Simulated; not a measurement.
# GaPt3: one candidate of a structure search, part 2 of 2

Where does this trial cell of GaPt3 go when cell and atoms are let free?

DFT PBE, scalar-relativistic, plane waves, PAW. Earlier steps stand in the parts before.

## (4) Final relaxation

The end of the coarse run is made exact in the group found at a tolerance of 0.06 Å and reduced to its primitive cell.

input.yaml

```yaml
crystal:
  lattice:
    - [4.6017856803, 0.0, 0.0]
    - [-2.3008928402, 3.9852633019, 0.0]
    - [0.0, 0.0, 4.8375500615]
  atoms:
    - { symbol: Ga, position: [0.0, 0.0, 0.0] }
    - { symbol: Pt, position: [0.0, 0.0, 0.5] }
    - { symbol: Pt, position: [0.3333333333, 0.6666666667, 0.5] }
    - { symbol: Pt, position: [0.6666666667, 0.3333333333, 0.5] }
basis:
  ecutwfc: 420
kpoints:
  mp_grid: { grid: [12, 12, 10] }
hamiltonian:
  xc: pbe
scf:
  occupations: { method: gaussian, width: 0.1 }
output:
  forces: true
  stress: true
  eigenvalues: true
relax:
  adjacent_minimum: "off"
  f_tol: 0.01
  max_steps: 80
  cell: { stress_tol: 0.05 }
```

The run is started by

```console
$ dft run input.yaml --threads 1 --pin off --max-ram 2560MiB --backend cpu --events-out ev --progress --plain --runs-dir out
```

Log, shortened:

```text
Warning: RAYON_NUM_THREADS=1 ignored (pool sized by the plan → 1); use --threads N
[...]
Pseudopotentials: kind: paw
Pseudopotential: Ga, paw, valence charge 13, recommended cutoff 420 eV (normal), Ga.paw
Pseudopotential: Pt, paw, valence charge 18, recommended cutoff 420 eV (normal), Pt.paw
Functional definition: PBE
[...]
Crystal: 4 atoms, lattice volume = 88.717 Å³
Basis set: ecut = 420 eV, 1727 PW (Γ), exchange–correlation on 64×64×72 points (8 copies of the dense FFT grid, shifted against one another)
Bands: 41, of which v1, the nominal top of the filled ones, is band 34 counted from 1 (33 counted from 0)
Symmetry: 24 space group operations
Space group: P6/mmm (ITA 191), of the structure as read, at distance tolerance 4.5e-5 Å
k-points: 114 of 1440
[...]
SCF iter   1: F=—  HF=-41351.765069 eV  |F-HF|=—  |Δ(HF+E_count)|=         —  Δρ=4.49e-3  dr2=3.34e-2  ethr=1.77e-3  ⟨swp⟩=6.0  Hψ=17223  notcnv=0  defer=6
[...]
        0.009462       0.000000       0.000000
        0.000000       0.009462       0.000000
        0.000000       0.000000       0.015965
  P = ⅓ Tr σ = 0.0116 GPa (0.116 kbar)
--- Band table (eV; the first three rows and the last of 114) ---
[...]
--- Relaxed structure (3 steps of the walk, 3 accepted, 1 SCFs on fresh bases) ---
  F+E_penalty+E_count = -41351.76078650 eV   max|allowed force component| = 2.660e-17 eV/Å   (the final SCF, on the basis selected at the relaxed cell)
  cell:  # Å, volume = 88.5650 Å³
    - [4.605885228306208, 2.889328583737374e-11, 1.3873792493234497e-30]
    - [-2.302942614178127, 3.988813614614219, 1.9197122388108657e-19]
    - [-3.3423324625285305e-33, 2.330261103329046e-19, 4.820647004724112]
  atoms:
    - { symbol: Ga, position: [1.1034177373643625e-34, -3.3979423437924115e-36, 1.2441279159277414e-36] }
    - { symbol: Pt, position: [-4.2129717533470784e-35, -6.018531076210112e-36, 0.49999999999999994] }
    - { symbol: Pt, position: [0.33333333333333337, 0.6666666666666667, 0.49999999999999994] }
    - { symbol: Pt, position: [0.6666666666666667, 0.3333333333333333, 0.49999999999999994] }
```

It took 2.7 min on 1 thread of Intel Xeon at 2.50GHz (Skylake/Cascade Lake), shared host; peak memory 0.6 GiB.

Step by step:

| step | energy from step 1 (eV/cell) | largest force component (eV/Å) | pressure (GPa) | volume (Å³) |
| --- | --- | --- | --- | --- |
| 1 | 0.0000 | 0.0000 | 0.01 | 88.72 |
| 2 | -0.0006 | 0.0000 | -0.32 | 88.76 |
| 3 | -0.0009 | 0.0000 | 0.01 | 88.57 |
| 4 | -0.0009 | 0.0000 | 0.01 | 88.57 |

Step 1 is the start. Step 4 repeats the geometry before it on a plane-wave basis chosen anew for that cell, so its energy need not be comparable with the rows above.

|  | before | after | change |
| --- | --- | --- | --- |
| a (Å) | 4.602 | 4.606 | +0.1 % |
| b (Å) | 4.602 | 4.606 | +0.1 % |
| c (Å) | 4.838 | 4.821 | -0.3 % |
| volume (Å³/atom) | 22.18 | 22.14 | -0.2 % |
| shortest distance (Å) | 2.419 | 2.410 | -0.3 % |
| space group (0.01 Å) | P6/mmm | P6/mmm | same |

Forces and stress were held to the start's 24 operations: a distortion of lower symmetry was not tested.

## (5) Variant: xc revpbe, ecutwfc left out

input.yaml

```yaml
crystal:
  lattice:
    - [4.6058852283, 0.0, 0.0]
    - [-2.3029426142, 3.9888136146, 0.0]
    - [0.0, 0.0, 4.8206470047]
  atoms:
    - { symbol: Ga, position: [0.0, 0.0, 0.0] }
    - { symbol: Pt, position: [0.0, 0.0, 0.5] }
    - { symbol: Pt, position: [0.3333333333, 0.6666666667, 0.5] }
    - { symbol: Pt, position: [0.6666666667, 0.3333333333, 0.5] }
kpoints:
  mp_grid: { grid: [12, 12, 10] }
hamiltonian:
  xc: revpbe
scf:
  occupations: { method: gaussian, width: 0.1 }
output:
  forces: true
  eigenvalues: true
  stress: true
```

The run is started by

```console
$ dft run input.yaml --threads 1 --pin off --max-ram 2560MiB --backend cpu --events-out ev --progress --plain --runs-dir out
```

Log, shortened:

```text
Warning: RAYON_NUM_THREADS=1 ignored (pool sized by the plan → 1); use --threads N
[...]
Pseudopotentials: kind: paw
Pseudopotential: Ga, paw, valence charge 13, recommended cutoff 420 eV (normal), Ga.paw
Pseudopotential: Pt, paw, valence charge 18, recommended cutoff 420 eV (normal), Pt.paw
Functional definition: revPBE
[...]
Crystal: 4 atoms, lattice volume = 88.565 Å³
Basis set: ecut = 420 eV, 1727 PW (Γ), exchange–correlation on 64×64×72 points (8 copies of the dense FFT grid, shifted against one another)
Bands: 41, of which v1, the nominal top of the filled ones, is band 34 counted from 1 (33 counted from 0)
Symmetry: 24 space group operations
Space group: P6/mmm (ITA 191), of the structure as read, at distance tolerance 4.5e-5 Å
k-points: 114 of 1440
[...]
SCF iter   1: F=—  HF=-41385.324617 eV  |F-HF|=—  |Δ(HF+E_count)|=         —  Δρ=6.85e-3  dr2=7.42e-2  ethr=1.77e-3  ⟨swp⟩=6.0  Hψ=17215  notcnv=0  defer=7
[...]
SCF iter   7: F=-41385.310242 eV  HF=-41385.310242 eV  |F-HF|=5.85e-9  |Δ(HF+E_count)|=   1.62e-7  Δρ=4.50e-6  dr2=1.44e-8  ethr=1.49e-10  ⟨swp⟩=8.8  Hψ=19608  notcnv=0
[...]
SCF converged after 7 iterations
Free energy (F): -41385.310242 eV
[...]
E sigma→0 (E₀):  -41385.302000 eV
Entropy (-TS):   -0.016485 eV (-4.121 meV/atom)
Fermi energy:    12.298031 eV
[...]
--- Forces (eV/Å), atoms counted from 1 ---
  atom   1  Ga     0.00000000     0.00000000     0.00000000
  atom   2  Pt    -0.00000000    -0.00000000     0.00000000
  atom   3  Pt     0.00000000     0.00000000     0.00000000
  atom   4  Pt    -0.00000000    -0.00000000     0.00000000
[...]
--- Stress (GPa, compression-positive) ---
        2.092757       0.000000       0.000000
        0.000000       2.092757       0.000000
        0.000000       0.000000       1.491408
  P = ⅓ Tr σ = 1.8923 GPa (18.923 kbar)
--- Band table (eV; the first three rows and the last of 114) ---
[...]
```

It took 38 s on 1 thread of Intel Xeon at 2.50GHz (Skylake/Cascade Lake), shared host; peak memory 0.57 GiB.

```tsv
run	ending	energy change	pressure (GPa)	gap (eV)	force (eV/Å)	cycles	time
step 4	converged	-	0.0	0.00	0.00	-	2.7 min
variant	converged	not comparable	1.9	0.00	0.00	7	38 s
```

A change of functional puts the total energy on another scale; the pressure goes from 0.0 to 1.9 GPa. At this fixed cell a higher pressure means that this functional prefers a larger volume than the reference.

## (6) Outcome

This closing draws on all 2 parts. Changes of volume or cell count from the first structure of part 1.

| quantity | value |
| --- | --- |
| symmetry at the end (tolerance 0.05 Å) | space group P6/mmm (No. 191) |
| conventional cell | a = 4.606 Å, b = 4.606 Å, c = 4.821 Å, α = 90.00°, β = 90.00°, γ = 120.00° |
| volume | 22.14 Å³/atom |
| energy over the elements | +0.08 eV/atom |
| gap on the mesh | none (metal) |

The space group P6/mmm (No. 191) is kept, and the volume per atom grows by 11.2 % from the first guess. With a positive formation energy it can't be a ground state. No finished test with a distortion of lower symmetry is shown, so the end may be a saddle point. The runs treat Pt without spin-orbit coupling.
